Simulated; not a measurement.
# A Se vacancy in zincblende BeSe, 63 atoms, charge +2

Wanted: path and barrier of the jump (PBEsol and HSE06).

Method: density functional theory, PAW datasets, plane waves.

## Step 1: The starting cell

63 atoms (32 Be, 31 Se); a = 10.258 Å, b = 10.258 Å, c = 10.258 Å, α = 90.00°, β = 90.00°, γ = 90.00°. All atoms were shaken off their sites by about 0.02 Å along each axis. Defect site 1: (0.625, 0.625, 0.625).

Plan of the steps: (2) PBEsol relaxation at the single k point (¼, ¼, ¼), on 1 × NVIDIA GB200 with 8 threads of Arm Neoverse-V2; (3) HSE06 single point at the single k point (¼, ¼, ¼), on 1 × NVIDIA GB200 with 8 threads of Arm Neoverse-V2; (4) PBEsol band at the single k point (¼, ¼, ¼), on 1 × NVIDIA GB200 with 8 threads of Arm Neoverse-V2; (5) HSE06 single point at the single k point (¼, ¼, ¼), on 1 × NVIDIA GB200 with 8 threads of Arm Neoverse-V2.

## Step 2: Relaxing the atoms with PBEsol

in.yaml reads:

```yaml
crystal:
  lattice:
    - [10.257643, 0.000000, 0.000000]
    - [0.000000, 10.257643, 0.000000]
    - [0.000000, 0.000000, 10.257643]
  atoms:
    - { symbol: Be, position: [0.995115, 0.000792, 0.999519] }
    - { symbol: Be, position: [0.997511, 0.002021, 0.502256] }
    - { symbol: Be, position: [0.000605, 0.500213, 0.999413] }
    - { symbol: Be, position: [0.002145, 0.502595, 0.500307] }
    - { symbol: Be, position: [0.501694, 0.999546, 0.999279] }
    - { symbol: Be, position: [0.500595, 0.998244, 0.502909] }
    - { symbol: Be, position: [0.501906, 0.496085, 0.000027] }
    - { symbol: Be, position: [0.499756, 0.501356, 0.502142] }
    - { symbol: Be, position: [0.251463, 0.250787, 0.999526] }
    - { symbol: Be, position: [0.247933, 0.249040, 0.498773] }
    - { symbol: Be, position: [0.250123, 0.748170, 0.000861] }
    - { symbol: Be, position: [0.250681, 0.749994, 0.499726] }
    - { symbol: Be, position: [0.749503, 0.247037, 0.999480] }
    - { symbol: Be, position: [0.750463, 0.249329, 0.501224] }
    - { symbol: Be, position: [0.753011, 0.751331, 0.999933] }
    - { symbol: Be, position: [0.749132, 0.748953, 0.503011] }
    - { symbol: Be, position: [0.245756, 0.999707, 0.249836] }
    - { symbol: Be, position: [0.253767, 0.999898, 0.752401] }
    - { symbol: Be, position: [0.248873, 0.498419, 0.248657] }
    - { symbol: Be, position: [0.249383, 0.497667, 0.749730] }
    - { symbol: Be, position: [0.749410, 0.998753, 0.252409] }
    - { symbol: Be, position: [0.750781, 0.999455, 0.751480] }
    - { symbol: Be, position: [0.748608, 0.499319, 0.250603] }
    - { symbol: Be, position: [0.748941, 0.501084, 0.749384] }
    - { symbol: Be, position: [0.999120, 0.250157, 0.255360] }
    - { symbol: Be, position: [0.003328, 0.254077, 0.751144] }
    - { symbol: Be, position: [0.999606, 0.747478, 0.250569] }
    - { symbol: Be, position: [0.996608, 0.749377, 0.750819] }
    - { symbol: Be, position: [0.500022, 0.249076, 0.249322] }
    - { symbol: Be, position: [0.499467, 0.251671, 0.747858] }
    - { symbol: Be, position: [0.497611, 0.748880, 0.247998] }
    - { symbol: Be, position: [0.501005, 0.750032, 0.749036] }
    - { symbol: Se, position: [0.122898, 0.125055, 0.122351] }
    - { symbol: Se, position: [0.123737, 0.122198, 0.627509] }
    - { symbol: Se, position: [0.118387, 0.623665, 0.124723] }
    - { symbol: Se, position: [0.124819, 0.628936, 0.625710] }
    - { symbol: Se, position: [0.624927, 0.123700, 0.123937] }
    - { symbol: Se, position: [0.625469, 0.124494, 0.624057] }
    - { symbol: Se, position: [0.622587, 0.628894, 0.121489] }
    - { symbol: Se, position: [0.372642, 0.377852, 0.125403] }
    - { symbol: Se, position: [0.378820, 0.377912, 0.621644] }
    - { symbol: Se, position: [0.374396, 0.872055, 0.123392] }
    - { symbol: Se, position: [0.375507, 0.874320, 0.625274] }
    - { symbol: Se, position: [0.876666, 0.374196, 0.126446] }
    - { symbol: Se, position: [0.876581, 0.376874, 0.627116] }
    - { symbol: Se, position: [0.874335, 0.879185, 0.125868] }
    - { symbol: Se, position: [0.875458, 0.876778, 0.620757] }
    - { symbol: Se, position: [0.376320, 0.123928, 0.378349] }
    - { symbol: Se, position: [0.370418, 0.125613, 0.873674] }
    - { symbol: Se, position: [0.374643, 0.622426, 0.376201] }
    - { symbol: Se, position: [0.374207, 0.621944, 0.873792] }
    - { symbol: Se, position: [0.875984, 0.127872, 0.373692] }
    - { symbol: Se, position: [0.874494, 0.121705, 0.875916] }
    - { symbol: Se, position: [0.874376, 0.623504, 0.379089] }
    - { symbol: Se, position: [0.877549, 0.621369, 0.875228] }
    - { symbol: Se, position: [0.122880, 0.375051, 0.372488] }
    - { symbol: Se, position: [0.126586, 0.377962, 0.874967] }
    - { symbol: Se, position: [0.122664, 0.875621, 0.375335] }
    - { symbol: Se, position: [0.125084, 0.874303, 0.876504] }
    - { symbol: Se, position: [0.621831, 0.374727, 0.377308] }
    - { symbol: Se, position: [0.623795, 0.373414, 0.876592] }
    - { symbol: Se, position: [0.626077, 0.874058, 0.375492] }
    - { symbol: Se, position: [0.627055, 0.874925, 0.877081] }
  symmetry: { detect: false }
kpoints:
  mp_grid: { grid: [1, 1, 1], shift: [0.25, 0.25, 0.25] }
hamiltonian:
  xc: pbesol
total_charge: 2
scf:
  occupations: { method: fermi_dirac, width: 0.01 }
relax:
  f_tol: 0.03
  max_steps: 80
  escape_saddle: false
  adjacent_minimum: "off"
output:
  forces: true
  eigenvalues: true
  populations: true
  charged_corrections: { epsilon: 7 }
```

Run with:

```
$ dft run in.yaml --threads 8 --pin off --max-ram 118750MiB --runs-dir r --events-out ev --progress --plain --backend cuda --devices 0, --max-vram 170GiB
```

The runs that follow: Single point with HSE06; Nudged elastic band for the jump; HSE06 single point.

**Question.** What will these runs give? Wanted: for each run, top filled to lowest empty.

As calculated:

```
                   level         time  top filled to lowest empty (eV)
      PBEsol, relaxation  3.8 s (GPU)                             2.46
                   HSE06   17 s (GPU)                             3.42
HSE06, at the band's top   18 s (GPU)                             3.60
```

```
                   quantity                             value
                 relaxation  5 recorded steps, 2.46 eV gained
              largest shift     0.56 Å (Be8 and others alike)
barrier forwards, backwards                     2.21, 2.21 eV
                       jump                      Se by 3.66 Å
            band iterations                                 8
    top less start by HSE06                           2.40 eV
```

**In words.** The relaxation lowers the energy by 2.46 eV; the largest shift is 0.56 Å (Be8 and others alike). The PBEsol barrier is 2.21 eV forwards and 2.21 eV back, about 85 times kT at 300 K, without charge corrections. The cell's size and k points aren't converged for it. The program's check left the order of the top open. On the same two geometries HSE06 gives 2.40 eV. At the same k points, PBEsol gives a spacing 0.96 eV smaller than the 3.42 eV of HSE06. In a defect cell this spacing can involve defect levels, so it need not be the gap. No spin–orbit coupling is included; with elements this heavy it would shift the edges.
